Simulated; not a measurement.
# TaAl5: one candidate of a structure search, part 2 of 2

Where does this trial cell of TaAl5 go when cell and atoms are let free?

DFT PBE, scalar-relativistic, plane waves, PAW.

## 4. Relaxation on the finer mesh

The end of the coarse run is made exact in the group found at a tolerance of 0.06 Å and reduced to its primitive cell.

input.yaml

```yaml
crystal:
  lattice:
    - [5.860167904, 0.0, 0.0]
    - [0.0, 5.860167904, 0.0]
    - [0.0, 0.0, 5.860167904]
  atoms:
    - { symbol: Ta, position: [0.5, 0.5, 0.5] }
    - { symbol: Al, position: [0.244030504, 0.244030504, 0.244030504] }
    - { symbol: Al, position: [0.755969496, 0.755969496, 0.244030504] }
    - { symbol: Al, position: [0.755969496, 0.244030504, 0.755969496] }
    - { symbol: Al, position: [0.244030504, 0.755969496, 0.755969496] }
    - { symbol: Al, position: [0.0, 0.0, 0.0] }
basis:
  ecutwfc: 420
kpoints:
  mp_grid: { grid: [6, 6, 6] }
hamiltonian:
  xc: pbe
scf:
  occupations: { method: gaussian, width: 0.1 }
output:
  forces: true
  stress: true
  eigenvalues: true
  write_density: true
  write_potential: true
  elf: true
  volumetric_format: npy
relax:
  adjacent_minimum: "off"
  f_tol: 0.01
  max_steps: 80
  cell: { stress_tol: 0.05 }
```

Command:

```bash
dft run input.yaml --threads 1 --pin off --max-ram 2560MiB --backend cpu --events-out ev --progress --plain --runs-dir out
```

What it wrote (excerpt; [...] marks lines left out):

```text
Warning: RAYON_NUM_THREADS=1 ignored (pool sized by the plan → 1); use --threads N
[...]
Pseudopotentials: kind: paw
Pseudopotential: Ta, paw, valence charge 13, recommended cutoff 420 eV (normal), Ta.paw
Pseudopotential: Al, paw, valence charge 3, recommended cutoff 420 eV (normal), Al.paw
Functional definition: PBE
[...]
Crystal: 6 atoms, lattice volume = 201.247 Å³
Basis set: ecut = 420 eV, 3887 PW (Γ), exchange–correlation on 80×80×80 points (8 copies of the dense FFT grid, shifted against one another)
Bands: 20, of which v1, the nominal top of the filled ones, is band 14 counted from 1 (13 counted from 0)
Symmetry: 24 space group operations
Space group: P-43m (ITA 215), of the structure as read, at distance tolerance 5.9e-5 Å
k-points: 20 of 216 (time reversal used)
[...]
--- Relaxed structure (2 steps of the walk, 2 accepted, 1 SCFs on fresh bases) ---
  F+E_penalty+E_count = -12611.11860550 eV   max|allowed force component| = 6.512e-3 eV/Å   (the final SCF, on the basis selected at the relaxed cell)
  cell:  # Å, volume = 201.8401 Å³
    - [5.865916039933221, -1.7654357823549661e-34, -3.851859888774472e-34]
    - [-1.7654357823549661e-34, 5.865916039933221, -1.6049416203226965e-35]
    - [-3.851859888774472e-34, -3.209883240645393e-35, 5.865916039933221]
  atoms:
    - { symbol: Ta, position: [0.5000000000000001, 0.5000000000000001, 0.5000000000000001] }
    - { symbol: Al, position: [0.24404808105427644, 0.24404808105427644, 0.24404808105427644] }
    - { symbol: Al, position: [0.7559519189457237, 0.7559519189457237, 0.24404808105427644] }
    - { symbol: Al, position: [0.7559519189457237, 0.24404808105427644, 0.7559519189457237] }
    - { symbol: Al, position: [0.24404808105427644, 0.7559519189457237, 0.7559519189457237] }
    - { symbol: Al, position: [-7.708838937769339e-22, -3.8544194688855593e-22, 0.0] }
```

Wall time 42 s (1 thread of Intel Xeon at 2.50GHz (Skylake/Cascade Lake), shared host); peak memory 0.43 GiB.

Relaxation path:

```
step  energy from step 1 (eV/cell)  largest force component (eV/Å)  pressure (GPa)  volume (Å³)
   1                        0.0000                          0.0048            0.10       201.25
   2                       -0.0001                          0.0065            0.00       201.84
   3                       -0.0002                          0.0065            0.00       201.84
```

Step 1 is the start. Step 3 repeats the geometry before it on a plane-wave basis chosen anew for that cell, so its energy need not be comparable with the rows above.

|  | before | after | change |
| --- | --- | --- | --- |
| a (Å) | 5.860 | 5.866 | +0.1 % |
| b (Å) | 5.860 | 5.866 | +0.1 % |
| c (Å) | 5.860 | 5.866 | +0.1 % |
| volume (Å³/atom) | 33.54 | 33.64 | +0.3 % |
| shortest distance (Å) | 2.477 | 2.480 | +0.1 % |
| space group (0.01 Å) | P-43m | P-43m | same |

Forces and stress were held to the start's 24 operations: a distortion of lower symmetry was not tested.

Density in a lattice plane of the grid's cell (edges 5.87 and 5.87 Å, at 0.244 of the third edge), which holds Al.

Ten even steps from '0' (0.02 e/Å³) to '9' (0.27 e/Å³):
```
433221110000001233456655
432110000000012345678875
421100000000123443457876
321000000001235532224675
210000000001356642223554
210000000012368863223443
100000000112468997544432
000000001123457998764321
000001112233445666543210
000112334444344443321100
001234566654433221110000
012346789975432110000000
123444579986421100000000
234432236886321000000001
245532224665310000000001
357642223553210000000012
467875434432100000000112
457887654321000000001123
455665433210000001112233
444443221100000112234444
```
Columns run along the first of these edges and rows up along the second, over one cell in 24 and 20 even steps from the bottom left corner. Atoms in the plane (fractional): Al at (0.24, 0.24), Al at (0.76, 0.76).

ELF in the same plane.

Ten even steps from ' ' (0.05) to '@' (0.91):
```
****++++++====--::..    ..::--==++**%%%%@@@@%%##
##++==----::....      ..::==++******##%%@@@@@@%%
##++==::....        ..::==******--::..--**@@@@@@
##++--..            ..--**##%%**::..==....**@@%%
**==::..            ::==##%%@@##..--##++  ==####
++--..              ..==##%%@@@@==  ......==****
--..                ..--++%%@@@@@@**==--==++++++
::..      ..............--**%%@@@@@@%%%%##**++--
..  ....::--------::......--++##%%@@%%%%**++--::
  ..::--++**####**==::......::==**####**++--::..
..::--++**%%%%@@%%##++--......::--------::....  
::--++**##%%%%@@@@@@%%**--..............      ..
--++++++==--==**@@@@@@%%++--..                ..
++****==......  ==@@@@%%##==..              ..--
**####==  ++##--..##@@%%##==::            ..::==
##%%@@**....==..::**%%##**--..            ..--++
##@@@@@@**--..::--******==::..        ....::==++
##%%@@@@@@%%##******++==::..      ....::----==++
**##%%@@@@%%%%**++==--::..    ..::--====++++++**
****########**++==::....  ....::==++**########**
```
Columns run along the first of these edges and rows up along the second, over one cell in 24 and 20 even steps from the bottom left corner. Atoms in the plane (fractional): Al at (0.24, 0.24), Al at (0.76, 0.76).

Both are smooth fields of the valence electrons: close to the nuclei they are not physical.

The highest ELF values outside the cores: 0.96 on the Al–Al line, 1.0 Å from Al; 0.93 on the Al–Ta line, 0.9 Å from Al.

## 5. Results

What follows sums up all 2 parts. Changes of volume or cell count from the first structure of part 1.

```
                              quantity                                                                      value
symmetry at the end (tolerance 0.05 Å)                                                space group P-43m (No. 215)
                     conventional cell  a = 5.866 Å, b = 5.866 Å, c = 5.866 Å, α = 90.00°, β = 90.00°, γ = 90.00°
                                volume                                                              33.64 Å³/atom
              energy over the elements                                                              +1.44 eV/atom
                       gap on the mesh                                                               none (metal)
```

The space group P-43m (No. 215) is kept, and the volume per atom grows by 108.4 % from the first guess. The formation energy is positive, so the separate elements lie lower. No finished test with a distortion of lower symmetry is shown, so the end may be a saddle point. The runs treat Ta without spin-orbit coupling.
